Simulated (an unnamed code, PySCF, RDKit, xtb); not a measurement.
# SiSbNH6S: a search for the lowest isomer

Only the formula SiSbNH6S is given. Aim: find the structure of lowest free energy at 600 K, then its properties.

Plan: many cheap relaxations first (GFN2-xTB), then density-functional screening, relaxation at r2SCAN-D4/def2-SVP, vibrations and a final energy. The numbers are computed, not measured.

4 further runs of the same task are left out: 1 for a known fault of the program, 3 set aside as unsound or not needed.

## 1. Drawing up candidates

All bonding patterns within simple valence rules are listed by program: one Lewis structure each, at most two rings and one unusual centre or charged pair. O–O, O–halogen and N–halogen bonds and N–N–N chains are not drawn. That gives 66 candidates.

c015 N[S][SbH][SiH3]; c034 [NH2][Sb]([SiH3])[SH]; c043 N=[SH][SiH2][SbH2]; c046 [SiH3]/N=[SH]/[SbH2]; c066 N/[SiH]=[SH]\[SbH2]; c075 [NH-][SbH2+][S][SiH3]; c123 [NH2]/[Sb]=[SH]\[SiH3]; c155 N/[SH]=[SiH]\[SbH2]; c164 [SiH3]S[NH2+][SbH-]; c169 [SiH3]S[N-][SbH3+]; c184 [SiH3][N-][SbH2+][SH]; c186 [SiH3][Sb-][NH2+]S; c198 [S-][NH2+][SiH2][SbH2]; c239 [NH2][SbH][S][SiH3]; c245 N/[SH]=[Sb]/[SiH3]; c246 [SiH3][SbH2+][N-]S; c250 [SiH3]N[S][SbH2]; c269 [NH3+][Sb-][SiH2]S; c322 N=[S@H](=[SiH2])[SbH2]; c339 N[SiH2][SH]=[SbH]; c353 S[SiH2][N-][SbH3+]; c359 N[S@H]([SiH3])#[Sb]; c362 N[S@H](=[SiH2])=[SbH]; c392 [SiH3]N[SH]=[SbH]; c401 N[S@H](#[SiH])[SbH2]; c434 [SiH2]=[SH][NH][SbH2]; c459 N#[S@H]([SiH3])[SbH2]; c465 N=[S@H]([SiH3])=[SbH]; c466 S[SiH2][NH2+][SbH-]; c494 [SiH3][N@H+]([S-])[SbH2]; c509 [NH2]/[Sb]=[SH]/[SiH3]; c511 [SiH3]/[SH]=[N]/[SbH2]; c528 N[Si@H](S)[SbH2]; c535 N[S@@H]1[SiH2][SbH]1; c538 [NH]=[Sb@H]([SiH3])[SH]; c549 N=[S@]([SiH3])[SbH2]; c556 N[S@]([SiH3])=[SbH]; c575 [SiH3][N@H+](S)[SbH-]; c594 NS[SiH2][SbH2]; c600 [SiH3][SbH][NH2+][S-]; and 25 more.

Candidates are built by distance geometry, with a force field where one applies, in up to four conformers (letters a to d). 15 starts with atoms placed at random are added, to find patterns that the rules miss.

## 2. Search with GFN2-xTB

All 114 starts are relaxed the same way. One of them, c622b (enumerated, embedded by distance geometry and UFF), in full:

The input, start.xyz:

```xyz
10
c622b
N     -1.063041    -0.871626    -0.491334
S      0.552126     2.830725    -0.057827
Sb    -2.229792     0.571086    -1.410096
Si    -1.523627     2.338008     0.282886
H     -1.370204    -1.780175    -0.921963
H     -0.106909    -0.689124    -0.768848
H     -3.643257     0.163439    -0.410800
H     -2.347934     3.523464     0.123379
H     -1.676824     1.748042     1.674756
H      0.291055     3.224905    -1.376899
```

The run is started by

```sh
$ xtb start.xyz --gfn 2 --opt
```

The log of the run, shortened:

```text
* xtb version 6.7.1
[...]
          :  # basis functions                  40          :
[...]
          :  # electrons                        26          :
[...]
          :  Hamiltonian                  GFN2-xTB          :
[...]
          :  net charge                          0          :
          :  unpaired electrons                  0          :
[...]
   *** convergence criteria satisfied after 14 iterations ***
[...]
   *** GEOMETRY OPTIMIZATION CONVERGED AFTER 143 ITERATIONS ***
[...]
   *** convergence criteria satisfied after 3 iterations ***
[...]
         ::                     SUMMARY                     ::
         :::::::::::::::::::::::::::::::::::::::::::::::::::::
         :: total energy             -13.185322072885 Eh    ::
         :: gradient norm              0.000261893169 Eh/a0 ::
         :: HOMO-LUMO gap              3.465272331832 eV    ::
         ::.................................................::
         :: SCC energy               -13.267016169947 Eh    ::
         :: -> isotropic ES            0.043197087806 Eh    ::
         :: -> anisotropic ES         -0.001131895372 Eh    ::
         :: -> anisotropic XC         -0.000476101524 Eh    ::
         :: -> dispersion             -0.007674604921 Eh    ::
         :: repulsion energy           0.081694097063 Eh    ::
         :: add. restraining           0.000000000000 Eh    ::
         :: total charge              -0.000000000000 e     ::
         :::::::::::::::::::::::::::::::::::::::::::::::::::::
[...]
        13        2.0000           -0.3582543              -9.7486 (HOMO)
        14                         -0.2309079              -6.2833 (LUMO)
[...]
          | TOTAL ENERGY              -13.185322072885 Eh   |
          | GRADIENT NORM               0.000261893169 Eh/α |
          | HOMO-LUMO GAP               3.465272331832 eV   |
           -------------------------------------------------
[...]
```

Hardware: 2 threads of AMD EPYC (Zen 3), shared host.

## 3. What the search left

113 of the 114 relaxations converged; 3 ended on a minimum already found. 110 distinct structures remain, the lowest 22 here:

```csv
label,start,SMILES after,spin,energy (kcal/mol),note
c903a,drawn,N[SiH2][S][SbH2],singlet,0.0,
c903b,drawn,N[SiH2][S][SbH2],singlet,0.9,
c271,random,[SiH3][NH][SbH][SH],singlet,2.9,
c686a,drawn,[SiH3][NH][SbH][SH],singlet,2.9,
c686b,drawn,[SiH3][NH][SbH][SH],singlet,3.3,
c239a,drawn,[NH2][SbH][S][SiH3],singlet,4.2,
c239b,drawn,[NH2][SbH][S][SiH3],singlet,4.8,
c982b,drawn,[NH2][SiH3].[SH][Sb] ‡,singlet,12.6,fell apart
c982a,drawn,[NH2][SiH3].[SH][Sb] ‡,singlet,13.1,fell apart
c830a,drawn,S[SiH2][NH][SbH2],singlet,13.4,
c795b,drawn,N[SiH2][SbH][SH],singlet,13.6,
c730a,drawn,[NH3][Sb][S][SiH3] ‡,singlet,13.9,
c795a,drawn,N[SiH2][SbH][SH],singlet,14.0,
c830b,drawn,S[SiH2][NH][SbH2],singlet,14.8,
c034a,drawn,[NH2][Sb]([SiH3])[SH],singlet,17.0,
c359a,drawn,[NH2][SiH3].[SH][Sb] ‡,singlet,17.4,fell apart
c729,random,[NH2][Sb]([SiH3])[SH],singlet,17.5,
c123a,drawn,[NH2]1[SiH3][SH][Sb]1 ‡,singlet,22.5,bonds changed
c671,random,[SiH3]N[S][SbH2],singlet,22.9,
c250b,drawn,[SiH3]N[S][SbH2],singlet,23.1,
c697a,drawn,[NH][SiH2][SH][SbH2] ‡,singlet,23.5,bonds changed
c494a,drawn,[SiH3]N[S][SbH2],singlet,23.6,bonds changed
```

‡ marks the bonded skeleton alone, with all bonds drawn single: no Lewis structure was assigned that passes a check against the bond lengths.

## 4. Screening with a density functional

A choice of the minima (the low ones first, few conformers of a pattern, up to a cap) and the lowest that fell apart get a single point at r2SCAN-D4/def2-SVP on the tight-binding geometry, and one at HF/STO-3G for comparison. The lowest singlets are also tried as triplets at the same geometry (label ending in t). Within 25 kcal/mol but not screened, among others: c686b, c697a, c494a, c528a. The first, c903a:

The input, input.yaml:

```yaml
crystal:
  periodic: [false, false, false]
  atoms:
    - {symbol: "N", position_ang: [-0.917405, 1.602104, 0.537773]}
    - {symbol: S, position_ang: [0.353149, -0.448302, 2.448421]}
    - {symbol: Sb, position_ang: [0.245463, -1.495731, 0.279506]}
    - {symbol: Si, position_ang: [-1.182319, 1.006532, 2.140484]}
    - {symbol: H, position_ang: [-1.586506, 2.269630, 0.185157]}
    - {symbol: H, position_ang: [0.014146, 1.926435, 0.320523]}
    - {symbol: H, position_ang: [-1.016241, 1.924363, 3.259183]}
    - {symbol: H, position_ang: [-2.496255, 0.378485, 2.089968]}
    - {symbol: H, position_ang: [1.357030, -2.662329, 0.826522]}
    - {symbol: H, position_ang: [-1.001151, -2.556028, 0.772932]}
basis:
  gaussian:
    orbitals: def2-SVP
hamiltonian:
  xc: r2scan
  dispersion: d4
scf:
  lower_state_search: off
```

The run is started by

```sh
$ dft run input.yaml --threads 2 --pin off --max-ram 4350MiB --events-out events.jsonl --progress --plain --runs-dir runs
```

The log of the run, shortened:

```text
Warning: RAYON_NUM_THREADS=2 ignored (pool sized by the plan → 2); use --threads N
Functional definition: r2SCAN
  name "r2SCAN"
[...]
1237 factors; their error is unknown
[...]
mean field -26832.92756399 eV, -986.0918999649 hartree, gradient 3.9e-6 eV, S^2 0.000000; 0 other end points of the search recorded, 0 dependent functions left out
reference -26832.92757497 eV, -986.0919003688 hartree; 33, 33 occupied and 73, 73 virtual orbitals, 1237 factors
Total energy: -26832.99847622 eV, -986.0945059416 hartree
Checks for a lower state left out: stability, starts, cluster_reference, orbital_swaps, neighbouring_geometries, increment
```

It took 6.3 s on 2 threads of AMD EPYC (Zen 3), shared host.

Relative energies in kcal/mol, each column from its lowest structure that stays in one piece:

```
 label                   SMILES     spin  GFN2-xTB  HF/STO-3G  r2SCAN-D4/def2-SVP
 c903a         N[SiH2][S][SbH2]  singlet       0.0        0.0                 0.0
 c903b         N[SiH2][S][SbH2]  singlet       0.9        2.0                 1.6
 c795a         N[SiH2][SbH][SH]  singlet      14.0        1.2                 6.8
 c795b         N[SiH2][SbH][SH]  singlet      13.6        0.1                 8.5
 c239a      [NH2][SbH][S][SiH3]  singlet       4.2        3.7                14.4
 c830a        S[SiH2][NH][SbH2]  singlet      13.4        9.9                16.0
 c239b      [NH2][SbH][S][SiH3]  singlet       4.8        5.5                16.9
 c830b        S[SiH2][NH][SbH2]  singlet      14.8       16.0                17.1
  c271      [SiH3][NH][SbH][SH]  singlet       2.9        6.5                17.2
 c686a      [SiH3][NH][SbH][SH]  singlet       2.9        6.2                17.4
 c730a     [NH3][Sb][S][SiH3] ‡  singlet      13.9       34.9                19.5
  c729    [NH2][Sb]([SiH3])[SH]  singlet      17.5        5.7                20.3
 c034a    [NH2][Sb]([SiH3])[SH]  singlet      17.0        6.6                23.6
 c982b   [NH2][SiH3].[SH][Sb] ‡  singlet      12.6       36.5                27.6
 c250b         [SiH3]N[S][SbH2]  singlet      23.1       23.1                40.1
  c671         [SiH3]N[S][SbH2]  singlet      22.9       23.5                40.6
 c123a  [NH2]1[SiH3][SH][Sb]1 ‡  singlet      22.5       69.5                52.4
c795at         N[SiH2][SbH][SH]  triplet         –          –                78.0
c903at         N[SiH2][S][SbH2]  triplet         –          –                88.6
```

‡ marks the bonded skeleton alone, with all bonds drawn single: no Lewis structure was assigned that passes a check against the bond lengths.

Measured from c903a, GFN2-xTB misplaces c123a by 30 kcal/mol against r2SCAN-D4/def2-SVP, so minima dropped on its energies alone could hide the lowest isomer.

## 5. Third filter: density-functional geometries

6 candidates are relaxed at r2SCAN-D4/def2-SVP (chosen among the lowest in one piece). The first, c903a:

The input, input.yaml:

```yaml
crystal:
  periodic: [false, false, false]
  atoms:
    - symbol: "N"
      position_ang: [-0.917405, 1.602104, 0.537773]
    - symbol: S
      position_ang: [0.353149, -0.448302, 2.448421]
    - symbol: Sb
      position_ang: [0.245463, -1.495731, 0.279506]
    - symbol: Si
      position_ang: [-1.182319, 1.006532, 2.140484]
    - symbol: H
      position_ang: [-1.586506, 2.269630, 0.185157]
    - symbol: H
      position_ang: [0.014146, 1.926435, 0.320523]
    - symbol: H
      position_ang: [-1.016241, 1.924363, 3.259183]
    - symbol: H
      position_ang: [-2.496255, 0.378485, 2.089968]
    - symbol: H
      position_ang: [1.357030, -2.662329, 0.826522]
    - symbol: H
      position_ang: [-1.001151, -2.556028, 0.772932]
basis:
  gaussian: {orbitals: def2-SVP}
hamiltonian: {xc: {name: r2SCAN}, dispersion: d4}
scf: {lower_state_search: "off"}
relax: {f_tol: 0.003}
```

The run is started by

```sh
$ dft run input.yaml --threads 2 --pin off --max-ram 4350MiB --events-out events.jsonl --progress --plain --runs-dir runs
```

The log of the run, shortened:

```text
Warning: RAYON_NUM_THREADS=2 ignored (pool sized by the plan → 2); use --threads N
[...]
Functional definition: r2SCAN
  name "r2SCAN"
[...]
1237 factors; their error is unknown
[...]
mean field -26832.92756381 eV, -986.0918999586 hartree, gradient 9.3e-6 eV, S^2 0.000000; 0 other end points of the search recorded, 0 dependent functions left out
[...]
reference -26832.92757480 eV, -986.0919003624 hartree; 33, 33 occupied and 73, 73 virtual orbitals, 1237 factors
[...]
Atom 6 at    -0.995875     1.976335     3.271113 Å, force    -0.000115     0.000221    -0.000294 eV/Å
Atom 7 at    -2.413227     0.298498     2.218155 Å, force    -0.000667    -0.000638     0.000820 eV/Å
Atom 8 at     1.023927    -2.952954     1.014383 Å, force    -0.000945    -0.001057     0.000308 eV/Å
Atom 9 at    -1.089535    -1.910835     0.365145 Å, force    -0.000322     0.001065     0.000656 eV/Å
Dipole moment:    -0.166645     0.294068    -0.552705 e Å
Checks for a lower state left out: stability, starts, cluster_reference, orbital_swaps, neighbouring_geometries, increment
```

Run time: 3.1 min. Hardware: 2 threads of AMD EPYC (Zen 3), shared host.

Energy change by step (eV): 0.0000, -0.0996, -0.1346, -0.1347, -0.1420, -0.1347, -0.1446, -0.1476, -0.1474, -0.1495, -0.1505, -0.1560, -0.1609, -0.1644, -0.1685, -0.1702, -0.1717, -0.1718, -0.1735, -0.1739, -0.1742, -0.1742, -0.1742.

After the run. Bond lengths: S2–Sb3 2.489 Å, N1–Si4 1.738 Å, S2–Si4 2.137 Å, N1–H5 1.016 Å, N1–H6 1.017 Å, Si4–H7 1.496 Å, Si4–H8 1.493 Å, Sb3–H9 1.728 Å, Sb3–H10 1.725 Å. Some angles: Sb3–S2–Si4 95.5°, N1–Si4–S2 108.7°, S2–Sb3–H9 90.6°, S2–Sb3–H10 95.1°, N1–Si4–H7 116.6°, N1–Si4–H8 104.2°, S2–Si4–H7 104.9°, S2–Si4–H8 113.6°, Si4–N1–H5 119.5°, Si4–N1–H6 120.5°.

## 6. The relaxed candidates

```
label     spin  r2SCAN-D4/def2-SVP (kcal/mol)  r2SCAN-D4/def2-SVP, relaxed (kcal/mol)     time
c903b  singlet                            1.6                                     0.0  3.5 min
c903a  singlet                            0.0                                     0.2  3.1 min
c795a  singlet                            6.8                                     8.0  3.4 min
c795b  singlet                            8.5                                     9.7  2.9 min
c239a  singlet                           14.4                                    15.3  1.9 min
c830a  singlet                           16.0                                    16.3  2.7 min
```

c903b: Bond lengths: S2–Sb3 2.459 Å, N1–Si4 1.724 Å, S2–Si4 2.167 Å, N1–H5 1.016 Å, N1–H6 1.016 Å, Si4–H7 1.492 Å, Si4–H8 1.492 Å, Sb3–H9 1.726 Å, Sb3–H10 1.726 Å. Some angles: Sb3–S2–Si4 99.8°, N1–Si4–S2 112.7°, S2–Sb3–H9 95.4°, S2–Sb3–H10 95.4°, N1–Si4–H7 108.1°, N1–Si4–H8 108.1°, S2–Si4–H7 108.7°, S2–Si4–H8 108.7°, Si4–N1–H5 119.2°, Si4–N1–H6 119.2°.

c903a: Bond lengths: S2–Sb3 2.489 Å, N1–Si4 1.738 Å, S2–Si4 2.137 Å, N1–H5 1.016 Å, N1–H6 1.017 Å, Si4–H7 1.496 Å, Si4–H8 1.493 Å, Sb3–H9 1.728 Å, Sb3–H10 1.725 Å. Some angles: Sb3–S2–Si4 95.5°, N1–Si4–S2 108.7°, S2–Sb3–H9 90.6°, S2–Sb3–H10 95.1°, N1–Si4–H7 116.6°, N1–Si4–H8 104.2°, S2–Si4–H7 104.9°, S2–Si4–H8 113.6°, Si4–N1–H5 119.5°, Si4–N1–H6 120.5°.

c795a: Bond lengths: S2–Sb3 2.482 Å, N1–Si4 1.734 Å, Sb3–Si4 2.619 Å, N1–H5 1.018 Å, N1–H6 1.019 Å, Si4–H7 1.495 Å, Si4–H8 1.493 Å, Sb3–H9 1.725 Å, S2–H10 1.352 Å. Some angles: S2–Sb3–Si4 86.4°, N1–Si4–Sb3 114.8°, S2–Sb3–H9 94.1°, Si4–Sb3–H9 90.4°, Sb3–S2–H10 94.6°, N1–Si4–H7 108.7°, N1–Si4–H8 108.2°, Sb3–Si4–H7 109.0°, Sb3–Si4–H8 105.7°, Si4–N1–H5 117.7°.

c795b: Bond lengths: S2–Sb3 2.479 Å, N1–Si4 1.736 Å, Sb3–Si4 2.620 Å, N1–H5 1.016 Å, N1–H6 1.016 Å, Si4–H7 1.493 Å, Si4–H8 1.493 Å, Sb3–H9 1.722 Å, S2–H10 1.352 Å. Some angles: S2–Sb3–Si4 87.7°, N1–Si4–Sb3 118.8°, S2–Sb3–H9 94.0°, Si4–Sb3–H9 91.5°, Sb3–S2–H10 93.6°, N1–Si4–H7 107.9°, N1–Si4–H8 108.2°, Sb3–Si4–H7 104.6°, Sb3–Si4–H8 106.6°, Si4–N1–H5 119.4°.

## 7. Are they minima? Harmonic frequencies

The lowest few in one piece go on as finalists (c795b, c239a, c830a drop out). Harmonic vibrations at r2SCAN-D4/def2-SVP test each finalist and give the zero-point energy and the thermal terms. The first, c903b:

The input, input.yaml:

```yaml
crystal:
  periodic: [false, false, false]
  atoms:
    - {symbol: N, position_ang: [-2.176745, -0.419426, 1.899197]}
    - {symbol: S, position_ang: [-0.071241, -2.710767, 2.831648]}
    - {symbol: Sb, position_ang: [2.331766, -2.508514, 3.311884]}
    - {symbol: Si, position_ang: [-0.518531, -0.656194, 2.308543]}
    - {symbol: H, position_ang: [-2.534111, -0.811530, 1.032434]}
    - {symbol: H, position_ang: [-2.881200, -0.481363, 2.629019]}
    - {symbol: H, position_ang: [-0.200112, 0.215212, 3.477341]}
    - {symbol: H, position_ang: [0.309862, -0.271729, 1.128384]}
    - {symbol: H, position_ang: [2.188381, -1.064982, 4.246885]}
    - {symbol: H, position_ang: [2.692411, -1.545390, 1.925920]}
basis:
  gaussian: {orbitals: def2-SVP}
hamiltonian: {xc: r2scan, dispersion: d4}
scf: {lower_state_search: "off"}
phonons: {}
```

The run is started by

```sh
$ dft run input.yaml --threads 2 --pin off --max-ram 4350MiB --events-out events.jsonl --progress --plain --runs-dir runs
```

The log of the run, shortened:

```text
Warning: RAYON_NUM_THREADS=2 ignored (pool sized by the plan → 2); use --threads N
Functional definition: r2SCAN
  name "r2SCAN"
[...]
1237 factors; their error is unknown
[...]
mean field -26833.11458862 eV, -986.0987729934 hartree, gradient 1.3e-6 eV, S^2 0.000000; 0 other end points of the search recorded, 0 dependent functions left out
[...]
reference -26833.11459934 eV, -986.0987733876 hartree; 33, 33 occupied and 73, 73 virtual orbitals, 1237 factors
[...]
Atom 9 at     2.692411    -1.545390     1.925920 Å, force     0.000157     0.000006     0.000083 eV/Å
Dipole moment:    -0.027771     0.069059    -0.020408 e Å
Vibrations: 54.91 96.52 99.15 199.16 234.10 346.78 437.41 501.20 528.55 603.52 631.06 736.31 851.13 851.96 886.18 898.53 930.31 1547.08 1905.78 1911.00 2219.12 2223.07 3571.19 3669.66 cm⁻¹, zero-point energy 1.607683 eV
Checks for a lower state left out: stability, starts, cluster_reference, orbital_swaps, neighbouring_geometries, increment
```

Wall time 6.2 min (2 threads of AMD EPYC (Zen 3), shared host).

## 8. Zero-point energy and free-energy terms

At 600 K and 1 atm, ideal gas, rigid rotor and harmonic oscillator:

```
label            SMILES     spin  point group  lowest mode (cm⁻¹)  zero-point (kcal/mol)  G − E (kcal/mol)
c903b  N[SiH2][S][SbH2]  singlet           Cs                  55                   37.1             -15.8
c903a  N[SiH2][S][SbH2]  singlet           C1                  78                   37.2             -15.4
c795a  N[SiH2][SbH][SH]  singlet           C1                  59                   37.4             -17.0
```

Chiral structures get −RT ln 2 for their mirror image.

## 9. Last filter: a higher level

Single points at CCSD(T)/def2-SVP + MP2/def2-TZVPP - MP2/def2-SVP on the refined geometries decide the order.

c903b, CCSD(T)/def2-SVP:

input.yaml, as its differences from that of step 7:

```diff
@@ -3,3 +3,3 @@
   atoms:
-    - {symbol: N, position_ang: [-2.176745, -0.419426, 1.899197]}
+    - {symbol: "N", position_ang: [-2.176745, -0.419426, 1.899197]}
     - {symbol: S, position_ang: [-0.071241, -2.710767, 2.831648]}
@@ -14,5 +14,8 @@
 basis:
-  gaussian: {orbitals: def2-SVP}
-hamiltonian: {xc: r2scan, dispersion: d4}
-scf: {lower_state_search: "off"}
-phonons: {}
+  gaussian:
+    orbitals: def2-SVP
+magnetization:
+  spin_polarized: false
+correlation:
+  method: ccsd_t
+  frozen_orbitals: {S: 5, "N": 1, Si: 5, H: 0, Sb: 4}
```

The run is started by

```sh
$ dft run input.yaml --threads 2 --pin off --max-ram 4350MiB --events-out events.jsonl --progress --plain --runs-dir runs
```

The log of the run, shortened:

```text
Warning: RAYON_NUM_THREADS=2 ignored (pool sized by the plan → 2); use --threads N
Functional definition: HF
  name "HF"
[...]
1116 factors; integrals over basis functions are off by at most 8.8e-4 eV
[...]
mean field -26761.23561629 eV, -983.4572694816 hartree, gradient 7.5e-6 eV, S^2 0.000000; 0 other end points of the search recorded, 0 dependent functions left out
15 core orbitals not correlated: weight in the atoms' cores, before any rotation towards them, 1.000 or more for the frozen orbitals, at most 0.000 for the correlated occupied ones
reference -26761.23561629 eV, -983.4572694816 hartree; 18, 18 occupied and 73, 73 virtual orbitals, 1116 factors
second order -14.16276734 eV of doubles, -0.00000000 eV of singles
cycle   1  -15.18413170 eV  change    -1.0e0 eV  update   9.7e-2
[...]
cycle   9  -15.73886874 eV  change   -2.6e-5 eV  update   3.5e-5
perturbative correction -0.46177396 eV, -0.0169698801 hartree
Total energy: -26777.43625899 eV, -984.0526321196 hartree
```

It took 35 s on 2 threads of AMD EPYC (Zen 3), shared host; peak memory 0.49 GiB.

## 10. c903b at MP2/def2-TZVPP

input.yaml, as its differences from that of step 9:

```diff
@@ -3,3 +3,3 @@
   atoms:
-    - {symbol: "N", position_ang: [-2.176745, -0.419426, 1.899197]}
+    - {symbol: N, position_ang: [-2.176745, -0.419426, 1.899197]}
     - {symbol: S, position_ang: [-0.071241, -2.710767, 2.831648]}
@@ -14,8 +14,3 @@
 basis:
-  gaussian:
-    orbitals: def2-SVP
-magnetization:
-  spin_polarized: false
-correlation:
-  method: ccsd_t
-  frozen_orbitals: {S: 5, "N": 1, Si: 5, H: 0, Sb: 4}
+  gaussian: {orbitals: def2-TZVPP}
+correlation: {method: mp2, frozen_orbitals: {S: 5, "N": 1, Si: 5, H: 0, Sb: 4}}
```

The run is started by

```sh
$ dft run input.yaml --threads 2 --pin off --max-ram 4350MiB --events-out events.jsonl --progress --plain --runs-dir runs
```

The log of the run, shortened:

```text
Warning: RAYON_NUM_THREADS=2 ignored (pool sized by the plan → 2); use --threads N
Functional definition: HF
  name "HF"
[...]
1594 factors; integrals over basis functions are off by at most 1.1e-3 eV
[...]
mean field -26770.10873941 eV, -983.7833507421 hartree, gradient 2.5e-6 eV, S^2 0.000000; 0 other end points of the search recorded, 0 dependent functions left out
15 core orbitals not correlated: weight in the atoms' cores, before any rotation towards them, 1.000 or more for the frozen orbitals, at most 0.000 for the correlated occupied ones
reference -26770.10873941 eV, -983.7833507421 hartree; 18, 18 occupied and 216, 216 virtual orbitals, 1594 factors
second order -23.72708018 eV of doubles, -0.00000000 eV of singles
Total energy: -26793.83581960 eV, -984.6553048560 hartree
```

Run time: 26 s. Hardware: 2 threads of AMD EPYC (Zen 3), shared host; peak memory 0.64 GiB.

(Continued in part 2 of 2.)
